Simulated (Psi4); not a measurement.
# LiBr (SMILES [Li][Br]) at PBE/aug-cc-pVTZ, part 2 of 2

Psi4 1.11. Earlier steps stand in the parts before.

## (3) The distorted shape, same level

Input file brli.dat:

```
memory 1600 MB

molecule molecule1 {
  0 1
  Li    -1.835319     0.585506    -0.954210
  Br     0.939700    -0.337900     0.480100
  symmetry c1
}

set basis aug-cc-pVTZ
set puream true
set e_convergence 1e-09
set d_convergence 1e-08
set scf_type pk
set dft_radial_points 99
set dft_spherical_points 590

e_tot, wfn = gradient("pbe", return_wfn=True)
oeprop(wfn, "QUADRUPOLE", "DIPOLE", "MULLIKEN_CHARGES", title="PBE")
print_variables()
```

On the command line:

```
$ psi4 -n 1 brli.dat brli.out
```

brli.out:

```text
Psi4 1.11 release

gradient() will perform analytic gradient computation.

   => Loading Basis Set <=

    Name: AUG-CC-PVTZ
    Role: ORBITAL
    Keyword: BASIS

         ---------------------------------------------------------
                                   SCF
                              RKS Reference
                        1 Threads,   1525 MiB Core
         ---------------------------------------------------------

  ==> Geometry <==

    Molecular point group: c1
    Full point group: C_inf_v

    Geometry (in Angstrom), charge = 0, multiplicity = 1:

       Center              X                  Y                   Z               Mass
    ------------   -----------------  -----------------  -----------------  -----------------
         LI          -0.000000000000     0.000000000000    -2.991453519383     7.016003436600
         BR           0.000000000000    -0.000000000000     0.265946404989    78.918337600000

  Running in c1 symmetry.

  Rotational constants: A = ************  B =      0.24658  C =      0.24658 [cm^-1]
  Rotational constants: A = ************  B =   7392.20607  C =   7392.20607 [MHz]
  Nuclear repulsion =   17.057655925090831

  Charge       = 0
  Multiplicity = 1
  Electrons    = 38
  Nalpha       = 19
  Nbeta        = 19

  ==> Algorithm <==

  SCF Algorithm Type is PK.
  DIIS enabled.
  MOM disabled.
  Fractional occupation disabled.
  Guess Type is SAD.
  Energy threshold   = 1.00e-09
  Density threshold  = 1.00e-08
  Integral threshold = 1.00e-12

  ==> Primary Basis <==

  Basis Set: AUG-CC-PVTZ
    Blend: AUG-CC-PVTZ
    Number of shells: 33
    Number of basis functions: 105
    Number of Cartesian functions: 124
    Spherical Harmonics?: true
    Max angular momentum: 3

  ==> DFT Potential <==

   => LibXC <=

    Version 7.1.2

   => Composite Functional: PBE <=

    PBE GGA Exchange-Correlation Functional

    Deriv               =              1
    GGA                 =           TRUE
    Meta                =          FALSE

    Exchange Hybrid     =          FALSE
    MP2 Hybrid          =          FALSE

   => Exchange Functionals <=

    1.0000     XC_GGA_X_PBE

   => Correlation Functionals <=

    1.0000     XC_GGA_C_PBE

   => LibXC Density Thresholds  <==

    XC_GGA_C_PBE:  1.00E-12
    XC_GGA_X_PBE:  1.00E-15

   => Molecular Quadrature <=

    Radial Scheme          =       TREUTLER
    Pruning Scheme         =           NONE
    Nuclear Scheme         =       TREUTLER

    Blocking Scheme        =         OCTREE
    BS radius alpha        =              1
    Pruning alpha          =              1
    Radial Points          =             99
    Spherical Points       =            590
    Total Points           =         115378
    Total Blocks           =           1050
    Max Points             =            256
    Max Functions          =            105
    Weights Tolerance      =       1.00E-15

  ==> Integral Setup <==

  Using in-core PK algorithm.
   Calculation information:
      Number of atoms:                   2
      Number of AO shells:              33
      Number of primitives:            161
      Number of atomic orbitals:       124
      Number of basis functions:       105

      Integral cutoff                 1.00e-12
      Number of threads:                 1

  Performing in-core PK
  Using 30974790 doubles for integral storage.
  We computed 157641 shell quartets total.
  Whereas there are 157641 unique shell quartets.

  ==> DiskJK: Disk-Based J/K Matrices <==

    J tasked:                  Yes
    K tasked:                   No
    wK tasked:                  No
    Memory [MiB]:              927
    Schwarz Cutoff:          1E-12

  Cached 50.0% of DFT collocation blocks in 0.156 [GiB].

  Minimum eigenvalue in the overlap matrix is 1.0267929288E-03.
  Reciprocal condition number of the overlap matrix is 2.0109759524E-04.
    Using symmetric orthogonalization.

  ==> Pre-Iterations <==

  SCF Guess: Superposition of Atomic Densities via on-the-fly atomic UHF (no occupation information).

   -------------------------
    Irrep   Nso     Nmo
   -------------------------
     A        105     105
   -------------------------
    Total     105     105
   -------------------------

  ==> Iterations <==

                        Total Energy        Delta E     RMS |[F,P]|

   @RKS iter SAD: -2579.68493764376944   -2.57968e+03   0.00000e+00
   @RKS iter   1: -2580.87271966307117   -1.18778e+00   1.31229e-02 DIIS/ADIIS
   @RKS iter   2: -2575.07174082157098    5.80098e+00   2.11596e-02 DIIS/ADIIS
   @RKS iter   3: -2581.17612143473707   -6.10438e+00   3.73333e-03 DIIS/ADIIS
   @RKS iter   4: -2581.24122398885811   -6.51026e-02   3.60217e-03 DIIS/ADIIS
   @RKS iter   5: -2581.32903006206607   -8.78061e-02   8.69688e-04 DIIS/ADIIS
   @RKS iter   6: -2581.33477899465652   -5.74893e-03   2.36176e-04 DIIS/ADIIS
   @RKS iter   7: -2581.33515416077853   -3.75166e-04   2.33094e-05 DIIS
   @RKS iter   8: -2581.33515854037068   -4.37959e-06   3.48667e-06 DIIS
   @RKS iter   9: -2581.33515869083431   -1.50464e-07   9.38639e-07 DIIS
   @RKS iter  10: -2581.33515870091105   -1.00767e-08   4.71154e-08 DIIS
   @RKS iter  11: -2581.33515870093197   -2.09184e-11   1.00669e-08 DIIS
   @RKS iter  12: -2581.33515870093242   -4.54747e-13   1.06638e-09 DIIS
  Energy and wave function converged.

  ==> Post-Iterations <==

   Electrons on quadrature grid:
      Ntotal   =   38.0000001678 ; deviation = 1.678e-07

    Orbital Energies [Eh]
    ---------------------

    Doubly Occupied:

       1A   -480.911213     2A    -61.715365     3A    -55.628347
       4A    -55.626936     5A    -55.626936     6A     -8.304705
       7A     -6.176113     8A     -6.171938     9A     -6.171938
      10A     -2.379716    11A     -2.378708    12A     -2.378708
      13A     -2.375670    14A     -2.375667    15A     -1.994839
      16A     -0.579965    17A     -0.187293    18A     -0.167904
      19A     -0.167904

    Virtual:

      20A     -0.110407    21A     -0.044495    22A     -0.044495
      23A     -0.019127    24A     -0.002799    25A      0.013307
      26A      0.013307    27A      0.021292    28A      0.057779
      29A      0.057779    30A      0.061238    31A      0.061803
      32A      0.061803    33A      0.066062    34A      0.074552
      35A      0.074552    36A      0.080227    37A      0.102570
      38A      0.102570    39A      0.111130    40A      0.178436
      41A      0.191987    42A      0.191987    43A      0.215643
      44A      0.215643    45A      0.220507    46A      0.220507
      47A      0.225804    48A      0.225804    49A      0.244855
      50A      0.253994    51A      0.253994    52A      0.257871
      53A      0.276470    54A      0.276470    55A      0.277019
      56A      0.277019    57A      0.317449    58A      0.351250
      59A      0.351250    60A      0.389860    61A      0.479265
      62A      0.479265    63A      0.505598    64A      0.593240
      65A      0.593240    66A      0.609927    67A      0.609927
      68A      0.612477    69A      0.625461    70A      0.625461
      71A      0.646952    72A      0.646952    73A      0.658483
      74A      0.658483    75A      0.674707    76A      0.674707
      77A      0.677724    78A      0.692663    79A      0.756213
      80A      0.756213    81A      0.813041    82A      0.819010
      83A      0.819010    84A      0.847781    85A      0.847781
      86A      0.974486    87A      0.974486    88A      0.994108
      89A      1.860697    90A      1.860697    91A      1.924878
      92A      1.997155    93A      1.997158    94A      2.038028
      95A      2.038028    96A      2.044391    97A      2.044391
      98A      2.049090    99A      2.059100   100A      2.059100
     101A      2.146987   102A      2.146987   103A      2.151472
     104A      2.587011   105A      3.484833

    Final Occupation by Irrep:
              A
    DOCC [    19 ]
    NA   [    19 ]
    NB   [    19 ]

  @RKS Final Energy: -2581.33515870093242

   => Energetics <=

    Nuclear Repulsion Energy =             17.0576559250908311
    One-Electron Energy =               -3629.3695617285848130
    Two-Electron Energy =                1123.7172400209603893
    DFT Exchange-Correlation Energy =     -92.7404929183990419
    Empirical Dispersion Energy =           0.0000000000000000
    VV10 Nonlocal Energy =                  0.0000000000000000
    Total Energy =                      -2581.3351587009324248

Computation Completed

Properties will be evaluated at   0.000000,   0.000000,   0.000000 [a0]

Properties computed using the SCF density matrix

 Multipole Moments:

 ------------------------------------------------------------------------------------
     Multipole            Electronic (a.u.)      Nuclear  (a.u.)        Total (a.u.)
 ------------------------------------------------------------------------------------

 L = 1.  Multiply by 2.5417464519 to convert [e a0] to [Debye]
 Dipole X            :          0.0000000            0.0000000            0.0000000
 Dipole Y            :         -0.0000000           -0.0000000           -0.0000000
 Dipole Z            :         -5.1363547            0.6307218           -4.5056328
 Magnitude           :                                                    4.5056328

 ------------------------------------------------------------------------------------

	total time  =         27 seconds =       0.45 minutes

         ------------------------------------------------------------
                                   SCF GRAD
         ------------------------------------------------------------

  ==> Geometry <==

    Molecular point group: c1
    Full point group: C_inf_v

    Geometry (in Angstrom), charge = 0, multiplicity = 1:

       Center              X                  Y                   Z               Mass
    ------------   -----------------  -----------------  -----------------  -----------------
         LI          -0.000000000000     0.000000000000    -2.991453519383     7.016003436600
         BR           0.000000000000    -0.000000000000     0.265946404989    78.918337600000

  Nuclear repulsion =   17.057655925090831

  ==> Basis Set <==

  Basis Set: AUG-CC-PVTZ
    Blend: AUG-CC-PVTZ
    Number of shells: 33
    Number of basis functions: 105
    Number of Cartesian functions: 124
    Spherical Harmonics?: true
    Max angular momentum: 3

  ==> DirectJKGrad: Integral-Direct SCF Gradients <==

    Gradient:                    1
    J tasked:                  Yes
    K tasked:                   No
    wK tasked:                  No
    Integrals threads:           1
    Schwarz Cutoff:          1E-12

  ==> DFT Potential <==

   => LibXC <=

    Version 7.1.2

   => Composite Functional: PBE <=

    PBE GGA Exchange-Correlation Functional

    Deriv               =              1
    GGA                 =           TRUE
    Meta                =          FALSE

    Exchange Hybrid     =          FALSE
    MP2 Hybrid          =          FALSE

   => Exchange Functionals <=

    1.0000     XC_GGA_X_PBE

   => Correlation Functionals <=

    1.0000     XC_GGA_C_PBE

   => LibXC Density Thresholds  <==

    XC_GGA_C_PBE:  1.00E-12
    XC_GGA_X_PBE:  1.00E-15

   => Molecular Quadrature <=

    Radial Scheme          =       TREUTLER
    Pruning Scheme         =           NONE
    Nuclear Scheme         =       TREUTLER

    Blocking Scheme        =         OCTREE
    BS radius alpha        =              1
    Pruning alpha          =              1
    Radial Points          =             99
    Spherical Points       =            590
    Total Points           =         115378
    Total Blocks           =           1050
    Max Points             =            256
    Max Functions          =            105
    Weights Tolerance      =       1.00E-15

  -Total Gradient:
     Atom            X                  Y                   Z
    ------   -----------------  -----------------  -----------------
       1        0.000000000000    -0.000000000000    -0.028267953162
       2       -0.000000000001    -0.000000000001     0.028276137595

	total time  =         64 seconds =       1.07 minutes

Properties will be evaluated at   0.000000,   0.000000,   0.000000 [a0]

Properties computed using the PBE density matrix

 Multipole Moments:

 ------------------------------------------------------------------------------------
     Multipole            Electronic (a.u.)      Nuclear  (a.u.)        Total (a.u.)
 ------------------------------------------------------------------------------------

 L = 1.  Multiply by 2.5417464519 to convert [e a0] to [Debye]
 Dipole X            :          0.0000000            0.0000000            0.0000000
 Dipole Y            :         -0.0000000           -0.0000000           -0.0000000
 Dipole Z            :         -5.1363547            0.6307218           -4.5056328
 Magnitude           :                                                    4.5056328

 L = 2.  Multiply by 1.3450342976 to convert [e a0^2] to [Debye ang]
 Quadrupole XX       :        -17.8464475            0.0000000          -17.8464475
 Quadrupole XY       :         -0.0000000           -0.0000000           -0.0000000
 Quadrupole XZ       :          0.0000000            0.0000000            0.0000000
 Quadrupole YY       :        -17.8464475            0.0000000          -17.8464475
 Quadrupole YZ       :         -0.0000000           -0.0000000           -0.0000000
 Quadrupole ZZ       :        -93.7586358          104.7102081           10.9515724
 Traceless XX        :         25.3040628          -34.9034027           -9.5993400
 Traceless YY        :         25.3040628          -34.9034027           -9.5993400
 Traceless ZZ        :        -50.6081255           69.8068054           19.1986799

 ------------------------------------------------------------------------------------
  Mulliken Charges: (a.u.)
   Center  Symbol    Alpha    Beta     Spin     Total
       1    LI     1.15855  1.15855  0.00000  0.68289
       2    BR    17.84145 17.84145  0.00000 -0.68289

   Total alpha = 19.00000, Total beta = 19.00000, Total charge =  0.00000

  Variable Map:
  ----------------------------------------------------------------------------
  "CURRENT ENERGY"              =>   -2581.335158700932
  "CURRENT REFERENCE ENERGY"    =>   -2581.335158700932
  "DD SOLVATION ENERGY"         =>       0.000000000000
  "DFT FUNCTIONAL TOTAL ENERGY" =>   -2581.335158700932
  "DFT TOTAL ENERGY"            =>   -2581.335158700932
  "DFT VV10 ENERGY"             =>       0.000000000000
  "DFT XC ENERGY"               =>     -92.740492918399
  "GRID ELECTRONS ALPHA"        =>      19.000000083900
  "GRID ELECTRONS BETA"         =>      19.000000083900
  "GRID ELECTRONS TOTAL"        =>      38.000000167801
  "NUCLEAR REPULSION ENERGY"    =>      17.057655925091
  "ONE-ELECTRON ENERGY"         =>   -3629.369561728585
  "PCM POLARIZATION ENERGY"     =>       0.000000000000
  "PE ENERGY"                   =>       0.000000000000
  "SCF ITERATION ENERGY"        =>   -2581.335158700932
  "SCF ITERATIONS"              =>      12.000000000000
  "SCF TOTAL ENERGY"            =>   -2581.335158700932
  "TWO-ELECTRON ENERGY"         =>    1123.717240020960
  "XC GRID RADIAL POINTS"       =>      99.000000000000
  "XC GRID SPHERICAL POINTS"    =>     590.000000000000
  "XC GRID TOTAL POINTS"        =>  115378.000000000000

  Array Variable Map:
  ----------------------------------------------------------------------------
  "CURRENT DIPOLE"              =>       0.000000000021 ... -4.505632834951 1 by 3
  "CURRENT GRADIENT"            =>       0.000000000000 ... 0.028276137595 2 by 3
  "DFT TOTAL GRADIENT"          =>       0.000000000000 ... 0.028276137595 2 by 3
  "PBE DIPOLE"                  =>       0.000000000021 ... -4.505632834951 1 by 3
  "PBE QUADRUPOLE"              =>     -17.846447496522 ... 10.951572358682 1 by 6
  "SCF DIPOLE"                  =>       0.000000000021 ... -4.505632834951 1 by 3
  "SCF TOTAL ENERGIES"          =>   -2579.684937643769 ... -2581.335158700932 1 by 13
  "SCF TOTAL GRADIENT"          =>       0.000000000000 ... 0.028276137595 2 by 3

    Psi4 run time: 0:01:30.70
```

Wall time 92 s (1 thread of Intel Xeon Platinum 8375C at 2.90GHz (Ice Lake), shared host); peak memory 1.4 GiB.

## (4) Summary of results

The summary covers parts 1 to 2.

Level: PBE/aug-cc-pVTZ.

| quantity | value |
| --- | --- |
| first shape: total energy | -2581.38680 Eh |
| first shape: dipole moment | 6.95 D |
| first shape: HOMO energy | -5.64 eV |
| first shape: LUMO energy | -1.90 eV |
| first shape: HOMO–LUMO gap | 3.74 eV |
| first shape: largest force on an atom | 0.081 eV/Å |
| distorted shape: total energy | -2581.33516 Eh |
| distorted shape: dipole moment | 11.45 D |
| distorted shape: HOMO energy | -4.57 eV |
| distorted shape: LUMO energy | -3.00 eV |
| distorted shape: HOMO–LUMO gap | 1.56 eV |
| distorted shape: largest force on an atom | 1.454 eV/Å |
| energy change with the Li1–Br2 bond stretched from 2.172 to 3.257 Å | 1.405 eV |

What this shows: With the Li1–Br2 bond stretched from 2.172 to 3.257 Å the energy rises by 1.41 eV (32 kcal/mol). The first shape isn't relaxed at this level, so the change isn't measured from a minimum.
